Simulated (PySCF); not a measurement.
# C7H6N2 (1H-indazole): levels of theory compared

Wanted: a comparison of 5 runs (B3LYP/def2-SVP, BHLYP/def2-SVP, CAM-B3LYP/def2-SVP, M06-2X/def2-SVP, wB97X/def2-SVP) of C7H6N2 (1H-indazole). Input form: a Python script.

The calculation is run with PySCF 2.14.0.

## (1) The structure to begin with

C7H6N2 has 15 atoms, charge 0, and is taken as a singlet. SMILES: `c1ccc2[nH]ncc2c1`. Geometry: relaxed at PBE0-D4/def2-TZVP.

Bond lengths: C1–C2 1.407 Å, C2–C3 1.376 Å, C3–C4 1.396 Å, C4–N5 1.357 Å, N5–N6 1.341 Å, N6–C7 1.312 Å, C4–C8 1.409 Å, C7–C8 1.421 Å, C1–C9 1.376 Å, C8–C9 1.399 Å, C1–H10 1.084 Å, C2–H11 1.084 Å, C3–H12 1.084 Å, N5–H13 1.003 Å, C7–H14 1.080 Å, C9–H15 1.084 Å. Some angles: C1–C2–C3 121.8°, C2–C1–C9 121.2°, C2–C3–C4 116.9°, C3–C4–N5 132.1°, C3–C4–C8 122.2°, N5–C4–C8 105.6°, C4–N5–N6 112.7°, N5–N6–C7 106.3°, N6–C7–C8 111.3°, C4–C8–C7 104.1°.

## (2) The energy at B3LYP/def2-SVP (run 1)

File job.py:

```python
from pyscf import gto, dft

mol = gto.M(
    atom='''
C        0.238070      -1.126940      -1.612510
C        1.192730      -1.443350      -0.628700
C        1.228040      -0.791860       0.583320
C        0.270150       0.201050       0.793460
N        0.023900       1.019980       1.846810
N       -1.012280       1.843800       1.630640
C       -1.455140       1.569110       0.427070
C       -0.694100       0.532820      -0.178630
C       -0.704360      -0.147320      -1.400870
H        0.251140      -1.668310      -2.550980
H        1.919290      -2.221520      -0.832440
H        1.966630      -1.041540       1.335890
H        0.511320       1.069160       2.722480
H       -2.297930       2.112760       0.026950
H       -1.437480       0.092180      -2.162500
''',
    charge=0,
    verbose=4,
    max_memory=1860,
    spin=0,
    basis='def2-svp',
)

mf = dft.RKS(mol, xc='b3lyp')
mf.conv_tol = 1e-10
mf.grids.level = 5
mf.kernel()
if not mf.converged:
    mf = mf.newton().run(mf.mo_coeff, mf.mo_occ)

e_final = mf.e_tot
print('E = %.10f Eh' % e_final)
```

Launch:

```console
$ OMP_NUM_THREADS=1 python job.py
```

What it wrote:

```text
PySCF version 2.14.0

[... 87 lines left out ...]
converged SCF energy = -379.571626526975
E = -379.5716265270 Eh
```

Run time: 72 s. Hardware: 1 thread of Intel Xeon at 2.70GHz, shared host; peak memory 1.2 GiB.

## (3) The energy at BHLYP/def2-SVP (run 2)

File calc.py:

```python
# 1h-indazole
from pyscf import gto, dft

system = gto.Mole()
system.atom = '''
C      0.449887    -2.129608    -3.047202
C      2.253933    -2.727536    -1.188071
C      2.320659    -1.496399     1.102315
C      0.510510     0.379929     1.499422
N      0.045164     1.927483     3.489965
N     -1.912932     3.484277     3.081463
C     -2.749816     2.965188     0.807045
C     -1.311659     1.006884    -0.337562
C     -1.331047    -0.278394    -2.647261
H      0.474586    -3.152649    -4.820654
H      3.626932    -4.198064    -1.573084
H      3.716392    -1.968225     2.524466
H      0.966255     2.020420     5.144742
H     -4.342458     3.992538     0.050928
H     -2.716444     0.174195    -4.086533
'''
system.verbose = 3
system.unit = 'bohr'
system.basis = 'def2-svp'
system.max_memory = 1860
system.build()

mf = dft.RKS(system)
mf.xc = 'bhandhlyp'
mf.grids.level = 5
mf.conv_tol = 1e-10
mf.kernel()
if not mf.converged:
    mf = mf.newton().run(mf.mo_coeff, mf.mo_occ)

e_tot = mf.e_tot
print('E = %.10f Eh' % e_tot)
```

Launch:

```console
$ OMP_NUM_THREADS=1 python calc.py
```

What it wrote:

```text
converged SCF energy = -379.337175850998
E = -379.3371758510 Eh
```

It took 75 s on 1 thread of Intel Xeon at 2.70GHz, shared host; peak memory 1.2 GiB.

Runs 3 to 4 aren't shown in full; the table further down has their settings and results.

## (4) A single-point energy at wB97X/def2-SVP (run 5)

File input.py:

```python
# 1h-indazole
from pyscf import gto, dft

mol = gto.M(
    atom=[
    ('C', (0.238070, -1.126940, -1.612510)),
    ('C', (1.192730, -1.443350, -0.628700)),
    ('C', (1.228040, -0.791860, 0.583320)),
    ('C', (0.270150, 0.201050, 0.793460)),
    ('N', (0.023900, 1.019980, 1.846810)),
    ('N', (-1.012280, 1.843800, 1.630640)),
    ('C', (-1.455140, 1.569110, 0.427070)),
    ('C', (-0.694100, 0.532820, -0.178630)),
    ('C', (-0.704360, -0.147320, -1.400870)),
    ('H', (0.251140, -1.668310, -2.550980)),
    ('H', (1.919290, -2.221520, -0.832440)),
    ('H', (1.966630, -1.041540, 1.335890)),
    ('H', (0.511320, 1.069160, 2.722480)),
    ('H', (-2.297930, 2.112760, 0.026950)),
    ('H', (-1.437480, 0.092180, -2.162500)),
],
    verbose=4,
    max_memory=1860,
    basis='def2-svp',
)

myscf = dft.RKS(mol, xc='wb97x')
myscf.conv_tol = 1e-10
myscf.grids.level = 5
myscf.kernel()
if not myscf.converged:
    myscf = myscf.newton().run(myscf.mo_coeff, myscf.mo_occ)

e_tot = myscf.e_tot
print(f'total energy: {e_tot:.8f} hartree')
```

Launch:

```console
$ OMP_NUM_THREADS=1 python input.py
```

What it wrote:

```text
PySCF version 2.14.0

[... 88 lines left out ...]
converged SCF energy = -379.47135452872
total energy: -379.47135453 hartree
```

It took 1.9 min on 1 thread of Intel Xeon at 2.70GHz, shared host; peak memory 1.2 GiB.

## (5) Overview of the runs

```
run               level  energy (Eh)  dipole moment (D)  HOMO energy (eV)  LUMO energy (eV)  wall time
  1      B3LYP/def2-SVP  -379.571627               1.70             -6.21             -0.90       72 s
  2      BHLYP/def2-SVP  -379.337176               1.75             -7.26              0.25       75 s
  3  CAM-B3LYP/def2-SVP  -379.368188               1.73             -7.59              0.35    2.1 min
  4     M06-2X/def2-SVP  -379.407618               1.72             -7.52              0.04    2.1 min
  5      wB97X/def2-SVP  -379.471355               1.74             -8.58              1.23    1.9 min
```

## (6) What came out

```
            quantity          value
 run 5: total energy  -379.47135 Eh
run 5: dipole moment         1.74 D
  run 5: HOMO energy       -8.58 eV
  run 5: LUMO energy        1.23 eV
run 5: HOMO–LUMO gap        9.80 eV
```

In words: The dipole moment (its size) runs from 1.70 D (B3LYP/def2-SVP) to 1.75 D (BHLYP/def2-SVP). The HOMO–LUMO gap runs from 5.31 eV (B3LYP/def2-SVP) to 9.80 eV (wB97X/def2-SVP). Totals of different functionals can't be ranked against each other. All runs together took 8.5 min, the longest 2.1 min.
